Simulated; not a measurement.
# TePb (Fm-3m): cell relaxations under several functionals in Python

The task is cell relaxations under several functionals, for TePb (Fm-3m).

All numbers are computed with the Python package of the program. The levels of theory stand in the script.

### 1 The system

The structure is cubic, space group Fm-3m (No. 225). The conventional cell has a = 6.462 Å, b = 6.462 Å, c = 6.462 Å, α = 90.00°, β = 90.00°, γ = 90.00°. Te (site symmetry m-3m) has 6 Pb at 3.23 Å as nearest neighbours. Pb (site symmetry m-3m) has 6 Te at 3.23 Å as nearest neighbours.

tepb.xyz, read by the script:

```xyz
2
Lattice="0.0 3.231 3.231 3.231 0.0 3.231 3.231 3.231 0.0" Properties=species:S:1:pos:R:3 pbc="T T T"
Te    3.23100000    3.23100000    3.23100000
Pb    0.00000000    0.00000000    0.00000000
```

### 2 The code

lattice_tepb.py reads:

```python
"""Relaxed cell of TePb under several functionals."""

import dft as az
import numpy as np

def edges_and_angles(cell):
    cell = np.asarray(cell)
    a, b, c = np.linalg.norm(cell, axis=1)
    cosines = cell[1] @ cell[2] / (b * c), cell[0] @ cell[2] / (a * c), cell[0] @ cell[1] / (a * b)
    return (a, b, c, *np.degrees(np.arccos(cosines)))

crystal = az.Crystal.from_extxyz("tepb.xyz")

calc = (
    crystal.calculation()
    .kpoints(5, 5, 5, center="gamma")
    .mixing("msr1", ndim=8, beta=0.6)
    .scf(extra_bands=2)
    .occupations("Marzari-Vanderbilt", width=0.02)
    .relax(cell=True, force_tolerance=0.01, max_steps=60, max_displacement=0.3)
)

levels = [("r2scan", "rvv10"), ("lda", "none"), ("r2scan", "none"), ("rpbe", "none")]
print("level            a       b       c    alpha   beta  gamma  V/atom  steps")
for name, dispersion in levels:
    seen = []
    run = calc.functional(name, dispersion=dispersion).session().plan()
    out = run.execute(on_event=lambda e: seen.append(e) if e["event"] == "relax_step" else None)
    cell = out.lattice.cell_ang
    label = name if dispersion == "none" else f"{name}+{dispersion}"
    print("{:13s} {:7.4f} {:7.4f} {:7.4f} {:6.2f} {:6.2f} {:6.2f}".format(label, *edges_and_angles(cell)), f"{abs(np.linalg.det(cell)) / len(out.lattice.sites):7.3f} {len(seen):5d}")
```

### 3 What the engine is handed

The package turns the script's settings into the engine's input (first run):

```yaml
crystal:
  lattice:
    - [0.0, 3.231, 3.231]
    - [3.231, 0.0, 3.231]
    - [3.231, 3.231, 0.0]
  atoms:
    - { symbol: Te, position: [0.5, 0.5, 0.5] }
    - { symbol: Pb, position: [0.0, 0.0, 0.0] }
kpoints:
  mp_grid:
    grid: [5, 5, 5]
    shift: [0.0, 0.0, 0.0]
hamiltonian:
  xc: r2scan
  dispersion: rvv10
scf:
  n_extra_bands: 2
  mixing:
    algorithm: msr1
    beta: 0.6
    ndim: 8
  occupations:
    method: cold
    width: 0.02
relax:
  f_tol: 0.01
  max_steps: 60
  max_displacement: 0.3
  cell: {}
```

### 4 The run

Started as:

```bash
$ python lattice_tepb.py
```

Output:

```text
level            a       b       c    alpha   beta  gamma  V/atom  steps
DeckWarning: basis.ecutwfc = 500 eV, auto-derived from the records' recommended cutoffs: set by Te (their level for a meta-GGA)
r2scan+rvv10   4.5904  4.5904  4.5904  60.00  60.00  60.00  34.199     4
DeckWarning: basis.ecutwfc = 420 eV, auto-derived from the records' recommended cutoffs: set by Te (normal level)
lda            4.5124  4.5124  4.5124  60.00  60.00  60.00  32.485     4
r2scan         4.6228  4.6228  4.6228  60.00  60.00  60.00  34.927     4
rpbe           4.7059  4.7059  4.7059  60.00  60.00  60.00  36.844     5
```

(Warnings from the package without file and line.)

Wall time 47 s (1 thread of Arm Neoverse V1, shared host); peak memory 0.69 GiB.

### 5 The runs side by side

The 4 runs, in the order started:

```csv
run,functional,dispersion,energy (eV/atom),final volume (Å³/atom),pressure (GPa),SCF cycles in all,CPU time (s)
1,r2scan,rvv10,-9455.6927,34.20,-0.01,21,25
2,lda,none,-9215.1357,32.49,-0.05,19,3.3
3,r2scan,none,-9458.3434,34.93,-0.03,23,12
4,rpbe,none,-9455.6761,36.84,0.00,26,4.7
```

Totals under unlike functionals or potentials can't be compared directly.

### 6 The relaxation of run 1, step by step

The steps of the relaxation:

```
step  E - E(step 1) (eV/cell)  largest force component (eV/Å)  pressure (GPa)  volume (Å³)
   1                   0.0000                          0.0000            0.64        67.46
   2                  -0.0015                          0.0000           -0.23        68.75
   3                  -0.0018                          0.0000           -0.01        68.40
   4                  -0.0018                          0.0000           -0.01        68.40
```

Step 1 is the start. Step 4 repeats the geometry before it on a plane-wave basis chosen anew for that cell, so its energy need not be comparable with the rows above.

Lengths and angles in the start's conventional setting:

|  | before | after | change |
| --- | --- | --- | --- |
| a (Å) | 6.462 | 6.492 | +0.5 % |
| b (Å) | 6.462 | 6.492 | +0.5 % |
| c (Å) | 6.462 | 6.492 | +0.5 % |
| volume (Å³/atom) | 33.73 | 34.20 | +1.4 % |
| shortest distance (Å) | 3.231 | 3.246 | +0.5 % |
| space group (0.01 Å) | Fm-3m | Fm-3m | same |

The run keeps the 48 symmetry operations of the start, so it could not have lowered the symmetry.

### 7 The relaxation of run 4, step by step

Step by step:

| step | E - E(step 1) (eV/cell) | largest force component (eV/Å) | pressure (GPa) | volume (Å³) |
| --- | --- | --- | --- | --- |
| 1 | 0.0000 | 0.0000 | 3.67 | 67.46 |
| 2 | -0.0619 | 0.0000 | -0.63 | 75.13 |
| 3 | -0.0649 | 0.0000 | -0.09 | 73.90 |
| 4 | -0.0650 | 0.0000 | 0.00 | 73.69 |
| 5 | -0.0657 | 0.0000 | 0.00 | 73.69 |

Step 1 is the start. Step 5 repeats the geometry before it on a plane-wave basis chosen anew for that cell, so its energy need not be comparable with the rows above.

Lengths and angles in the start's conventional setting:

|  | before | after | change |
| --- | --- | --- | --- |
| a (Å) | 6.462 | 6.655 | +3.0 % |
| b (Å) | 6.462 | 6.655 | +3.0 % |
| c (Å) | 6.462 | 6.655 | +3.0 % |
| volume (Å³/atom) | 33.73 | 36.84 | +9.2 % |
| shortest distance (Å) | 3.231 | 3.328 | +3.0 % |
| space group (0.01 Å) | Fm-3m | Fm-3m | same |

The run keeps the 48 symmetry operations of the start, so it could not have lowered the symmetry.

### 8 Summary of results

| quantity | value |
| --- | --- |
| runs compared | 4 |
| relaxed volume | 32.49 (lda) to 36.84 Å³/atom (rpbe) |

In words: From smallest to largest: LDA (32.49 Å³ an atom, -3.7 % against the start), r2SCAN+RVV10 (34.20 Å³ an atom, +1.4 % against the start), r2SCAN (34.93 Å³ an atom, +3.5 % against the start) and RPBE (36.84 Å³ an atom, +9.2 % against the start). The spread is 13.4 % in volume. In run 1, over 2 moves the cell grew by 1.4 % in volume, and the space group stayed Fm-3m. In run 4, the volume grew by 9.2 % over 3 moves, and the space group stayed Fm-3m. What to keep in mind:
- Forces vanish by symmetry, so the ions can't move, and the end may be a saddle.
- Edges and angles that the script prints are those of the cell as typed, here a primitive one.
- Spin-orbit coupling, which matters for elements this heavy, is left out.
